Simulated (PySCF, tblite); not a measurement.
# C5H6BrF3OSi: geometry, infrared bands and NMR shifts

Aim: predict the infrared bands and NMR shifts of C5H6BrF3OSi (`C/C(=C(/[SiH3])C(=O)Br)C(F)(F)F`).

Computed with tblite 0.8.0 and PySCF 2.14.0, with density-fitted response routines of our own, on a single molecule in the gas phase. Atoms count from 0, in the outputs and in this text.

### Step 1. Starting geometry

17 atoms, charge 0, multiplicity 1; geometry from: force field or distance geometry start.

Bonds of the start (Å): C0–C1 1.45, C1–C2 1.32, C2–Si3 1.85, C2–C4 1.45, C4–O5 1.26, C4–Br6 1.90, C1–C7 1.51, C7–F8 1.38, C7–F9 1.36, C7–F10 1.41, C0–H11 1.10, C0–H12 1.11, C0–H13 1.13, Si3–H14 1.47, Si3–H15 1.48, Si3–H16 1.45.

### Step 2. Geometry optimisation with GFN2-xTB

What the job is given:

```
{"job": {"kind": "relax", "xc": "GFN2-xTB", "basis": "xTB"}, "charge": 0, "multiplicity": 1}
C     -1.411900     1.135600     0.715100
C     -0.537000     0.056500     0.285500
C      0.599900     0.305900    -0.329800
Si     1.661700    -1.113900    -0.842000
C      1.080500     1.625700    -0.671600
O      2.178100     1.705000    -1.287900
Br     0.199400     3.268000    -0.297300
C     -0.970600    -1.345600     0.626000
F     -1.105500    -1.553700     1.984300
F     -0.234400    -2.286400    -0.022300
F     -2.295200    -1.417800     0.135000
H     -1.015900     1.813600     1.492600
H     -1.888100     1.725000    -0.097600
H     -2.309400     0.645400     1.205700
H      2.006200    -1.983500     0.294000
H      2.971300    -0.623000    -1.327200
H      1.063700    -1.945000    -1.872400
```

Launch:

```sh
$ OMP_NUM_THREADS=1 python probes_run.py task.json out
```

One launch serves the whole session: the jobs run in the order shown.

**Question.** This job is followed by: GFN2-xTB harmonic vibrations, gas phase; GIAO PBE0/pcSseg-1 NMR shielding, non-relativistic, gas phase. Predict these results of the whole session: strongest single infrared mode (GFN2-xTB); zero-point energy (GFN2-xTB); 13C shifts against TMS (PBE0/pcSseg-1); 1H shifts against TMS (PBE0/pcSseg-1, means over atoms taken as alike); 29Si shifts against TMS (PBE0/pcSseg-1); 17O shifts against H2O (PBE0/pcSseg-1); 79Br shifts against HBr (PBE0/pcSseg-1); 19F shifts against CFCl3 (PBE0/pcSseg-1, means over atoms taken as alike); surface potential, least and greatest.

**Answer**, as computed:

| quantity | value |
| --- | --- |
| strongest single infrared mode (GFN2-xTB) | 1869 cm⁻¹, 474 km/mol |
| zero-point energy (GFN2-xTB) | 60.2 kcal/mol |
| 13C shifts against TMS (PBE0/pcSseg-1) | 187.5, 146.1, 146.0, 133.4, 21.2 ppm |
| 1H shifts against TMS (PBE0/pcSseg-1, means over atoms taken as alike) | 4.47, 2.41 ppm |
| 29Si shifts against TMS (PBE0/pcSseg-1) | -69.7 ppm |
| 17O shifts against H2O (PBE0/pcSseg-1) | 623.0 ppm |
| 79Br shifts against HBr (PBE0/pcSseg-1) | 1178 ppm |
| 19F shifts against CFCl3 (PBE0/pcSseg-1, means over atoms taken as alike) | -77.1 ppm |
| surface potential, least and greatest | -0.93 V and 1.31 V |

In words: Over 173 steps the energy fell by 1.446 eV; of the close pairs, C4–Br6 changed most, 1.901 to 2.008 Å. All 45 modes are real, so the xTB geometry is a minimum. The strongest single mode, at 1869 cm⁻¹, moves mainly C4 and O5. GFN2-xTB is a fitted tight-binding method: band positions and strengths are rough. Its intensities can rank the bands wrongly. C4 stands next to heavy halogen, whose spin-orbit shielding this run leaves out, so the computed shift lies too far downfield, most of all for carbon beside Br or I. At PBE0/pcSseg-1: The largest span, 2102 ppm, is at Br6, where the paramagnetic term is -1680 ppm. At PBE0/pcSseg-1, counted by nearest atom on the grid, the HOMO lies on Br6 61 %; C1 15 %, the LUMO on C1, C2 about 26 % each; C4 10 %. Spin-orbit coupling is left out, which matters for shieldings and couplings at and beside the heavy atoms.

Wall-clock, with 17 atoms in the input: PBE0/pcSseg-1 NMR shielding in PySCF, 1.8 min, on one thread of Intel Xeon Platinum 8488C. The hosts were shared with other jobs, which can slow a run.
